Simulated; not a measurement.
# Pt2S: one candidate structure

Aim: relax Pt2S from this start, Fe2P type (P-62m, No. 189), and see where it ends.

Program: an electronic-structure code. Level of theory: DFT PBE, scalar-relativistic, plane waves, PAW. These are calculated values, not measurements.

2 further runs of the same task are left out: 1 that didn't finish, 1 set aside as unsound or not needed.

### 1 The system as given

The structure is hexagonal, space group P-62m (No. 189). The conventional cell has a = 6.411 Å, b = 6.411 Å, c = 3.749 Å, α = 90.00°, β = 90.00°, γ = 120.00°. Around Pt (site symmetry m2m) lie 4 S at 2.42 to 2.49 Å. Around Pt (site symmetry m2m) lie 5 S at 2.63 to 2.70 Å and 6 Pt at 2.84 to 2.97 Å. S (site symmetry -6) is surrounded by 9 Pt at 2.42 to 2.70 Å. S (site symmetry -62m) is surrounded by 9 Pt at 2.49 to 2.63 Å.

Coordinates:

```cif
data_structure
_symmetry_space_group_name_H-M 'P 1'
_symmetry_Int_Tables_number 1
_cell_length_a 6.4107
_cell_length_b 6.4107
_cell_length_c 3.7491
_cell_angle_alpha 90.000
_cell_angle_beta 90.000
_cell_angle_gamma 120.000
_cell_volume 133.43
loop_
_atom_site_label
_atom_site_type_symbol
_atom_site_fract_x
_atom_site_fract_y
_atom_site_fract_z
_atom_site_occupancy
Pt1 Pt 0.25600 0.00000 0.00000 1
Pt2 Pt 0.74399 0.74399 0.00000 1
Pt3 Pt 0.00000 0.25600 0.00000 1
Pt4 Pt 0.58901 0.00000 0.50000 1
Pt5 Pt 0.41099 0.41099 0.50000 1
Pt6 Pt 0.00000 0.58901 0.50000 1
S1 S 0.33333 0.66667 0.00000 1
S2 S 0.66667 0.33333 0.00000 1
S3 S 0.00000 0.00000 0.50000 1
```

### 2 Quick check of gap, pressure and forces

input.yaml

```yaml
crystal:
  lattice:
    - [6.410683137, 0.0, 0.0]
    - [-3.2053415686, 5.5518144524, 0.0]
    - [0.0, 0.0, 3.7491100986]
  atoms:
    - { symbol: Pt, position: [0.256005, 0.0, 0.0] }
    - { symbol: Pt, position: [0.743995, 0.743995, 0.0] }
    - { symbol: Pt, position: [0.0, 0.256005, 0.0] }
    - { symbol: Pt, position: [0.589005, 0.0, 0.5] }
    - { symbol: Pt, position: [0.410995, 0.410995, 0.5] }
    - { symbol: Pt, position: [0.0, 0.589005, 0.5] }
    - { symbol: S, position: [0.3333333333, 0.6666666667, 0.0] }
    - { symbol: S, position: [0.6666666667, 0.3333333333, 0.0] }
    - { symbol: S, position: [0.0, 0.0, 0.5] }
basis:
  ecutwfc: 420
kpoints:
  mp_grid: { grid: [3, 3, 6] }
hamiltonian:
  xc: pbe
scf:
  occupations: { method: gaussian, width: 0.1 }
  lower_state_search: "off"
output:
  forces: true
  stress: true
  eigenvalues: true
```

On the command line:

```sh
$ dft run input.yaml --threads 1 --pin off --max-ram 2560MiB --backend cpu --events-out ev --progress --plain --runs-dir out
```

Standard output, shortened:

```text
[...]
SCF converged after 7 iterations
Free energy (F): -77840.310573 eV
[...]
E sigma→0 (E₀):  -77840.292659 eV
Entropy (-TS):   -0.035828 eV (-3.981 meV/atom)
Fermi energy:    19.922208 eV
[...]
--- Forces (eV/Å), atoms counted from 1 ---
  atom   1  Pt     0.40600620     0.00000000     0.00000000
  atom   2  Pt    -0.20300310    -0.35161169     0.00000000
  atom   3  Pt    -0.20300310     0.35161169     0.00000000
  atom   4  Pt     0.10893875     0.00000000     0.00000000
  atom   5  Pt    -0.05446938    -0.09434373     0.00000000
  atom   6  Pt    -0.05446938     0.09434373     0.00000000
  atom   7  S      0.00000000     0.00000000     0.00000000
  atom   8  S      0.00000000     0.00000000     0.00000000
[...]
--- Stress (GPa, compression-positive) ---
       14.361007      -0.000000       0.000000
       -0.000000      14.361007       0.000000
        0.000000       0.000000       9.902985
  P = ⅓ Tr σ = 12.8750 GPa (128.750 kbar)
--- Band table (eV; the first three rows and the last of 12) ---
[...]
```

Wall time 8.6 s (1 thread of Intel Xeon Platinum 8375C at 2.90GHz (Ice Lake), shared host); peak memory 0.45 GiB.

From the probe: pressure 12.9 GPa, largest force 0.41 eV/Å, gap on this mesh none (metal). Stress or forces are large, so a loose relaxation on a coarse mesh comes first.

### 3 Rough relaxation on the coarse mesh

input.yaml, as its differences from that of step 2:

```diff
@@ -18,3 +18,3 @@
 kpoints:
-  mp_grid: { grid: [3, 3, 6] }
+  mp_grid: { grid: [3, 3, 4] }
 hamiltonian:
@@ -28 +28,6 @@
   eigenvalues: true
+relax:
+  adjacent_minimum: "off"
+  f_tol: 0.04
+  max_steps: 70
+  cell: { stress_tol: 0.4 }
```

On the command line:

```sh
$ dft run input.yaml --threads 1 --pin off --max-ram 2560MiB --backend cpu --events-out ev --progress --plain --runs-dir out
```

Standard output:

```text
Warning: RAYON_NUM_THREADS=1 ignored (pool sized by the plan → 1); use --threads N
Engine: dft, x86_64-unknown-linux-gnu
Pseudopotentials: kind: paw
Pseudopotential: Pt, paw, valence charge 18, recommended cutoff 420 eV (normal), Pt.paw
Pseudopotential: S, paw, valence charge 6, recommended cutoff 420 eV (normal), S.paw
Functional definition: PBE
  parameter kappa = 0.804
  parameter beta = 0.06672455060314922
  exchange = pbe_x(kappa = kappa, mu = beta*pi^2/3)
  correlation = pbe_c(beta = beta)
Crystal: 9 atoms, lattice volume = 133.434 Å³
Basis set: ecut = 420 eV, 2641 PW (Γ), exchange–correlation on 90×90×54 points (8 copies of the dense FFT grid, shifted against one another)
Bands: 76, of which v1, the nominal top of the filled ones, is band 63 counted from 1 (62 counted from 0)
Symmetry: 12 space group operations
Space group: P-62m (ITA 189), of the structure as read, at distance tolerance 5.1e-5 Å
k-points: 9 of 36 (time reversal used)
Non-local potential: Pt, projectors of the file, l = 0: 3, l = 1: 2, l = 2: 2, l = 3: 1
Non-local potential: S, projectors of the file, l = 0: 2, l = 1: 2, l = 2: 2
PAW form: soft (Blöchl's): semilocal exchange-correlation on the pseudo side does not see the compensation charge
PAW one-centre angular grid: Pt, 590 points (default); XC on 64 Gauss nodes
PAW one-centre angular grid: S, 110 points (default); XC on 64 Gauss nodes
Initial density: superposition of atomic densities (neutral atoms: chi_scale 0, normalization atom), corrected by the library's trained network
Initial wavefunctions: pseudopotential atomic-orbital guess
Functional: x = pbe(κ = 0.804, μ = 0.2195149727645171), c = pbe(β = 0.06672455060314922)
SCF iter   1: F=—  HF=-77840.318954 eV  |F-HF|=—  |Δ(HF+E_count)|=         —  Δρ=7.34e-3  dr2=4.71e-2  ethr=1.77e-3  ⟨swp⟩=5.4  Hψ=2468  notcnv=0  defer=1
preconditioner: auto → Kerker (q_TF=auto, 2.702 Å⁻¹)  [metal: Δε(μ)=0.034 eV  Ē_g=8.338 eV  σ=0.100 eV  W_gap=0.19  n_scr=44 (ndim 8)  ℏωp=28.4 eV  f_vac=0.000  D(μ)=8.26/eV (n_scr^D=68)]
SCF iter   2: F=—  HF=-77840.315722 eV  |F-HF|=—  |Δ(HF+E_count)|=   3.23e-3  Δρ=3.86e-3  dr2=1.65e-2  ethr=3.74e-5  ⟨swp⟩=1.9  Hψ=816  notcnv=0  defer=5
SCF iter   3: F=—  HF=-77840.313560 eV  |F-HF|=—  |Δ(HF+E_count)|=   2.16e-3  Δρ=6.26e-4  dr2=7.41e-4  ethr=1.31e-5  ⟨swp⟩=2.2  Hψ=945  notcnv=0  defer=5
SCF iter   4: F=—  HF=-77840.313435 eV  |F-HF|=—  |Δ(HF+E_count)|=   1.26e-4  Δρ=1.76e-4  dr2=5.61e-5  ethr=5.88e-7  ⟨swp⟩=2.1  Hψ=935  notcnv=0  defer=5
SCF iter   5: F=—  HF=-77840.313400 eV  |F-HF|=—  |Δ(HF+E_count)|=   3.51e-5  Δρ=5.59e-5  dr2=4.79e-6  ethr=4.45e-8  ⟨swp⟩=2.6  Hψ=1057  notcnv=0  defer=5
SCF iter   6: F=—  HF=-77840.313399 eV  |F-HF|=—  |Δ(HF+E_count)|=   1.99e-7  Δρ=1.28e-5  dr2=2.63e-7  ethr=3.80e-9  ⟨swp⟩=2.4  Hψ=973  notcnv=0  defer=5
SCF iter   7: F=-77840.313399 eV  HF=-77840.313399 eV  |F-HF|=6.72e-9  |Δ(HF+E_count)|=   1.04e-8  Δρ=2.91e-6  dr2=1.58e-8  ethr=7.94e-11  ⟨swp⟩=8.4  Hψ=2728  notcnv=0
SCF 1 converged in 7 iterations: F = -77840.313399 eV  dr2 = 1.58e-8
relax step   1: F+E_penalty+E_count = -77840.31339942 eV  Δ(F+E_penalty+E_count) = +0.000e0 eV  max|allowed force component| = 3.431e-1 eV/Å  Δτ_max = 0.0000 Å  P = +12.971 GPa  Ω = 133.434 Å³  (7 SCF iters, dr2 threshold 1.00e-7 eV, accepted)
[... from here on, the SCF cycles and remarks between the steps are left out ...]
relax step   2: F+E_penalty+E_count = -77840.71710409 eV  Δ(F+E_penalty+E_count) = -4.037e-1 eV  max|allowed force component| = 2.990e-1 eV/Å  Δτ_max = 0.0624 Å  P = -5.461 GPa  Ω = 146.861 Å³  energy of the carried Pulay correction = -4.306e-3 eV  (6 SCF iters, dr2 threshold 9.00e-7 eV, accepted)
relax step   3: F+E_penalty+E_count = -77841.02197605 eV  Δ(F+E_penalty+E_count) = -3.049e-1 eV  max|allowed force component| = 3.223e-1 eV/Å  Δτ_max = 0.0658 Å  P = -2.086 GPa  Ω = 143.026 Å³  energy of the carried Pulay correction = -3.118e-3 eV  (6 SCF iters, dr2 threshold 9.00e-7 eV, accepted)
relax step   4: F+E_penalty+E_count = -77841.25899101 eV  Δ(F+E_penalty+E_count) = -2.370e-1 eV  max|allowed force component| = 2.806e-1 eV/Å  Δτ_max = 0.0895 Å  P = +0.638 GPa  Ω = 140.102 Å³  energy of the carried Pulay correction = -2.191e-3 eV  (6 SCF iters, dr2 threshold 9.00e-7 eV, accepted)
relax step   5: F+E_penalty+E_count = -77841.33084905 eV  Δ(F+E_penalty+E_count) = -7.186e-2 eV  max|allowed force component| = 2.477e-1 eV/Å  Δτ_max = 0.1126 Å  P = +2.376 GPa  Ω = 138.340 Å³  energy of the carried Pulay correction = -1.622e-3 eV  (6 SCF iters, dr2 threshold 9.00e-7 eV, accepted)
relax step   6: F+E_penalty+E_count = -77841.43373532 eV  Δ(F+E_penalty+E_count) = -1.029e-1 eV  max|allowed force component| = 2.635e-1 eV/Å  Δτ_max = 0.0491 Å  P = +0.943 GPa  Ω = 140.314 Å³  energy of the carried Pulay correction = -2.259e-3 eV  (6 SCF iters, dr2 threshold 9.00e-7 eV, accepted)
relax step   7: F+E_penalty+E_count = -77841.53090560 eV  Δ(F+E_penalty+E_count) = -9.717e-2 eV  max|allowed force component| = 3.434e-1 eV/Å  Δτ_max = 0.0420 Å  P = +1.602 GPa  Ω = 140.809 Å³  energy of the carried Pulay correction = -2.417e-3 eV  (6 SCF iters, dr2 threshold 9.00e-7 eV, accepted)
relax step   8: F+E_penalty+E_count = -77841.69586291 eV  Δ(F+E_penalty+E_count) = -1.650e-1 eV  max|allowed force component| = 6.159e-1 eV/Å  Δτ_max = 0.1872 Å  P = +7.039 GPa  Ω = 144.150 Å³  energy of the carried Pulay correction = -3.470e-3 eV  (7 SCF iters, dr2 threshold 9.00e-7 eV, accepted)
relax step   9: F+E_penalty+E_count = -77841.80206233 eV  Δ(F+E_penalty+E_count) = -1.062e-1 eV  max|allowed force component| = 2.376e-1 eV/Å  Δτ_max = 0.0776 Å  P = +0.851 GPa  Ω = 144.923 Å³  energy of the carried Pulay correction = -3.710e-3 eV  (6 SCF iters, dr2 threshold 9.00e-7 eV, accepted)
relax step  10: F+E_penalty+E_count = -77841.87802057 eV  Δ(F+E_penalty+E_count) = -7.596e-2 eV  max|allowed force component| = 6.930e-2 eV/Å  Δτ_max = 0.0989 Å  P = -0.025 GPa  Ω = 148.066 Å³  energy of the carried Pulay correction = -4.672e-3 eV  (6 SCF iters, dr2 threshold 9.00e-7 eV, accepted)
relax step  11: F+E_penalty+E_count = -77841.90440573 eV  Δ(F+E_penalty+E_count) = -2.639e-2 eV  max|allowed force component| = 5.075e-2 eV/Å  Δτ_max = 0.0364 Å  P = +0.010 GPa  Ω = 147.833 Å³  energy of the carried Pulay correction = -4.601e-3 eV  (6 SCF iters, dr2 threshold 9.00e-7 eV, accepted)
relax step  12: F+E_penalty+E_count = -77841.95874073 eV  Δ(F+E_penalty+E_count) = -5.433e-2 eV  max|allowed force component| = 2.848e-1 eV/Å  Δτ_max = 0.0868 Å  P = -0.304 GPa  Ω = 148.432 Å³  energy of the carried Pulay correction = -4.783e-3 eV  (6 SCF iters, dr2 threshold 9.00e-7 eV, accepted)
relax step  13: F+E_penalty+E_count = -77842.15615542 eV  Δ(F+E_penalty+E_count) = -1.974e-1 eV  max|allowed force component| = 5.881e-2 eV/Å  Δτ_max = 0.0632 Å  P = -0.493 GPa  Ω = 146.586 Å³  energy of the carried Pulay correction = -4.222e-3 eV  (6 SCF iters, dr2 threshold 9.00e-7 eV, accepted)
relax step  14: F+E_penalty+E_count = -77842.55776873 eV  Δ(F+E_penalty+E_count) = -4.016e-1 eV  max|allowed force component| = 9.361e-2 eV/Å  Δτ_max = 0.0410 Å  P = +1.806 GPa  Ω = 141.935 Å³  energy of the carried Pulay correction = -2.775e-3 eV  (6 SCF iters, dr2 threshold 9.00e-7 eV, accepted)
relax step  15: F+E_penalty+E_count = -77842.81871924 eV  Δ(F+E_penalty+E_count) = -2.610e-1 eV  max|allowed force component| = 2.582e-1 eV/Å  Δτ_max = 0.0408 Å  P = +4.670 GPa  Ω = 137.946 Å³  energy of the carried Pulay correction = -1.494e-3 eV  (6 SCF iters, dr2 threshold 9.00e-7 eV, accepted)
relax step  16: F+E_penalty+E_count = -77842.83364099 eV  Δ(F+E_penalty+E_count) = -1.492e-2 eV  max|allowed force component| = 1.856e-1 eV/Å  Δτ_max = 0.0538 Å  P = -3.992 GPa  Ω = 144.133 Å³  energy of the carried Pulay correction = -3.464e-3 eV  (6 SCF iters, dr2 threshold 9.00e-7 eV, accepted)
relax step  17: F+E_penalty+E_count = -77842.86895211 eV  Δ(F+E_penalty+E_count) = -3.531e-2 eV  max|allowed force component| = 5.540e-2 eV/Å  Δτ_max = 0.0068 Å  P = +0.202 GPa  Ω = 141.350 Å³  energy of the carried Pulay correction = -2.589e-3 eV  (6 SCF iters, dr2 threshold 9.00e-7 eV, accepted)
relax step  18: F+E_penalty+E_count = -77842.86967528 eV  Δ(F+E_penalty+E_count) = -7.232e-4 eV  max|allowed force component| = 4.512e-2 eV/Å  Δτ_max = 0.0104 Å  P = +0.022 GPa  Ω = 141.249 Å³  energy of the carried Pulay correction = -2.557e-3 eV  (6 SCF iters, dr2 threshold 1.92e-7 eV, accepted)
relax step  19: F+E_penalty+E_count = -77842.86984856 eV  Δ(F+E_penalty+E_count) = -1.733e-4 eV  max|allowed force component| = 3.158e-3 eV/Å  Δτ_max = 0.0028 Å  P = -0.002 GPa  Ω = 141.317 Å³  energy of the carried Pulay correction = -2.579e-3 eV  (6 SCF iters, dr2 threshold 1.27e-7 eV, accepted)
relax step  20: F+E_penalty+E_count = -77843.23646622 eV  Δ(F+E_penalty+E_count) = -3.666e-1 eV  max|allowed force component| = 3.439e-2 eV/Å  Δτ_max = 0.0000 Å  P = +4.131 GPa  Ω = 141.317 Å³  stress off target by 6.07e0 GPa  SCF on the basis re-selected at this cell (its energy is not comparable with the rows above)  (7 SCF iters)
relax step  21: F+E_penalty+E_count = -77843.34938779 eV  Δ(F+E_penalty+E_count) = -1.129e-1 eV  max|allowed force component| = 3.379e-2 eV/Å  Δτ_max = 0.0714 Å  P = +2.047 GPa  Ω = 144.476 Å³  energy of the carried Pulay correction = -1.342e-3 eV  (6 SCF iters, dr2 threshold 9.00e-7 eV, accepted)
relax step  22: F+E_penalty+E_count = -77843.35847639 eV  Δ(F+E_penalty+E_count) = -9.089e-3 eV  max|allowed force component| = 8.720e-2 eV/Å  Δτ_max = 0.0032 Å  P = -0.551 GPa  Ω = 146.721 Å³  energy of the carried Pulay correction = -2.333e-3 eV  (6 SCF iters, dr2 threshold 9.00e-7 eV, accepted)
relax step  23: F+E_penalty+E_count = -77843.36218429 eV  Δ(F+E_penalty+E_count) = -3.708e-3 eV  max|allowed force component| = 2.780e-2 eV/Å  Δτ_max = 0.0174 Å  P = -0.010 GPa  Ω = 146.757 Å³  energy of the carried Pulay correction = -2.346e-3 eV  (6 SCF iters, dr2 threshold 9.00e-7 eV, accepted)
relax step  24: F+E_penalty+E_count = -77843.36407351 eV  Δ(F+E_penalty+E_count) = -1.889e-3 eV  max|allowed force component| = 2.804e-2 eV/Å  Δτ_max = 0.0000 Å  P = -0.035 GPa  Ω = 146.757 Å³  stress off target by 1.11e-1 GPa  SCF on the basis re-selected at this cell (its energy is not comparable with the rows above)  (6 SCF iters)
basis re-selected at this cell: Δ(F+E_penalty+E_count) = -1.889e-3 eV, ΔP = -0.025 GPa vs the last step (what re-selecting the basis moved, of the pressure what is left beyond the Pulay correction that the steps carried, after the strain that the cell walked since its last selection, with what the two solves' SCF thresholds leave and, on support functions, any second-order correction that the steps lacked; it is no measure of the basis error at this ecutwfc). This SCF's stress stands 1.11e-1 GPa from its target on what of the cell is left free (relax.cell.stress_tol is 4.00e-1 GPa) and its largest allowed force component is 2.80e-2 eV/Å (relax.f_tol is 4.00e-2 eV/Å): within both
SCF converged after 6 iterations
Free energy (F): -77843.364074 eV
Harris-Foulkes:  -77843.364074 eV  (|F-HF|=1.46e-11)
Internal energy: -77843.328937 eV  (E = F + TS)
E sigma→0 (E₀):  -77843.346505 eV
Entropy (-TS):   -0.035136 eV (-3.904 meV/atom)
Fermi energy:    17.145791 eV
--- Per-component energies (eV) ---
  E_band       = -1247.414782
  E_kinetic    = 4149.728800
  E_local      = -11823.114534  (includes V_loc(G=0)·N_el)
  E_nonlocal   = 1288.393607
  E_hartree    = 4482.316693
  E_xc         = -1860.417878
  E_vxc        = -2077.405785  (∫ρ·V_xc dr)
  E_paw        = -58526.914627  (= ΣΔE_a)
  E_vpaw       = -1749.651444  (= ΣTr[D̂ρ^β])
  E_aug_tail   = 0.001217  (compensation charges beyond the density's cutoff)
  E_ewald      = -15553.322217
  E_smearing   = -0.035136  (= −TS)
  E_closure    = 0.000000  (closes the sum)
  Σ components = -77843.364074   (vs F -77843.364074, Δ=0.00e0)
--- Forces (eV/Å), atoms counted from 1 ---
  atom   1  Pt     0.02803873     0.00000000     0.00000000
  atom   2  Pt    -0.01401937    -0.02428225     0.00000000
  atom   3  Pt    -0.01401937     0.02428225     0.00000000
  atom   4  Pt    -0.02657665    -0.00000000     0.00000000
  atom   5  Pt     0.01328833     0.02301606     0.00000000
  atom   6  Pt     0.01328833    -0.02301606     0.00000000
  atom   7  S      0.00000000     0.00000000     0.00000000
  atom   8  S     -0.00000000    -0.00000000     0.00000000
  atom   9  S      0.00000000     0.00000000     0.00000000
  max |Σ_I F_I| component: 2.59e-17 eV/Å
--- Stress (GPa, compression-positive) ---
        0.003143       0.000000       0.000000
       -0.000000       0.003143       0.000000
        0.000000       0.000000      -0.111317
  P = ⅓ Tr σ = -0.0350 GPa (-0.350 kbar)
--- Band table (eV; the first three rows and the last of 9) ---
  k-point 0: bands = ["-81.1967", "-81.1966", "-81.1966", "-81.0398", "-81.0398", "-81.0397", "-35.6673", "-35.6628", "-35.6628", "-35.6617", "-35.6495", "-35.6495", "-35.2719", "-35.2719", "-35.2631", "-35.2141", "-35.2117", "-35.2117", "-35.0637", "-35.0637", "-35.0617", "-35.0399", "-35.0399", "-35.0393", "1.3729", "2.0936", "2.6319", "9.1563", "9.1563", "9.6733", "9.6733", "10.7047", "10.7047", "11.0478", "11.3290", "11.3290", "11.4958", "12.1664", "12.1664", "13.0924", "13.0924", "13.4305", "13.4305", "13.9100", "13.9144", "14.0000", "14.2219", "14.7746", "14.9363", "14.9363", "14.9968", "14.9968", "15.1893", "15.5733", "15.5733", "15.8602", "15.8602", "16.1921", "16.4671", "16.4764", "16.6028", "16.6028", "17.7869", "17.7869", "18.6666", "18.9594", "18.9594", "19.3922", "19.7167", "21.0669", "21.0669", "21.2779", "21.7191", "21.9484", "21.9484", "22.5570"]
[... 3 lines left out ...]
--- Relaxed structure (22 steps of the walk, 22 accepted, 2 SCFs on fresh bases) ---
  F+E_penalty+E_count = -77843.36407351 eV   max|allowed force component| = 2.804e-2 eV/Å   (the final SCF, on the basis selected at the relaxed cell)
  cell:  # Å, volume = 146.7568 Å³
    - [7.874362154381857, 7.091664319284433e-11, 0.0]
    - [-3.9371810772523443, 6.819397664257991, 0.0]
    - [0.0, 0.0, 2.732982696688731]
  atoms:
    - { symbol: Pt, position: [0.40761575859997673, -4.472544506433582e-18, 0.0] }
    - { symbol: Pt, position: [0.5923842414000231, 0.592384241400023, 0.0] }
    - { symbol: Pt, position: [-1.3877787807814457e-16, 0.40761575859997656, 0.0] }
    - { symbol: Pt, position: [0.7245588898691979, -3.443988541206844e-18, 0.4999999999999999] }
    - { symbol: Pt, position: [0.27544111013080197, 0.275441110130802, 0.4999999999999999] }
    - { symbol: Pt, position: [-5.551115123125783e-17, 0.7245588898691979, 0.4999999999999999] }
    - { symbol: S, position: [0.33333333333333315, 0.6666666666666665, 0.0] }
    - { symbol: S, position: [0.6666666666666666, 0.33333333333333326, 0.0] }
    - { symbol: S, position: [4.930616695333679e-19, -1.0762533025631789e-18, 0.4999999999999999] }
```

Wall time 3.1 min (1 thread of Intel Xeon Platinum 8375C at 2.90GHz (Ice Lake), shared host); peak memory 0.47 GiB.

The steps of the relaxation:

```csv
step,E - E(step 1) (eV/cell),largest force component (eV/Å),pressure (GPa),volume (Å³)
1,0.0000,0.3431,12.97,133.43
2,-0.4037,0.2990,-5.46,146.86
3,-0.7086,0.3223,-2.09,143.03
4,-0.9456,0.2806,0.64,140.10
5,-1.0174,0.2477,2.38,138.34
6,-1.1203,0.2635,0.94,140.31
7,-1.2175,0.3434,1.60,140.81
8,-1.3825,0.6159,7.04,144.15
9,-1.4887,0.2376,0.85,144.92
10,-1.5646,0.0693,-0.02,148.07
11,-1.5910,0.0508,0.01,147.83
12,-1.6453,0.2848,-0.30,148.43
13,-1.8428,0.0588,-0.49,146.59
14,-2.2444,0.0936,1.81,141.93
15,-2.5053,0.2582,4.67,137.95
16,-2.5202,0.1856,-3.99,144.13
17,-2.5556,0.0554,0.20,141.35
18,-2.5563,0.0451,0.02,141.25
19,-2.5564,0.0032,0.00,141.32
20,-2.9231,0.0344,4.13,141.32
21,-3.0360,0.0338,2.05,144.48
22,-3.0451,0.0872,-0.55,146.72
23,-3.0488,0.0278,-0.01,146.76
24,-3.0507,0.0280,-0.04,146.76
```

Step 1 is the start. Steps 20, 24 each repeat the geometry before them on a plane-wave basis chosen anew, so the energy can jump there without any move.

|  | before | after | change |
| --- | --- | --- | --- |
| a (Å) | 6.411 | 7.874 | +22.8 % |
| b (Å) | 6.411 | 7.874 | +22.8 % |
| c (Å) | 3.749 | 2.733 | -27.1 % |
| volume (Å³/atom) | 14.83 | 16.31 | +10.0 % |
| shortest distance (Å) | 2.423 | 2.169 | -10.5 % |
| space group (0.01 Å) | P-62m | P-62m | same |

Forces and stress were held to the start's 12 operations: a distortion of lower symmetry was not tested.

(Continued in part 2 of 3.)
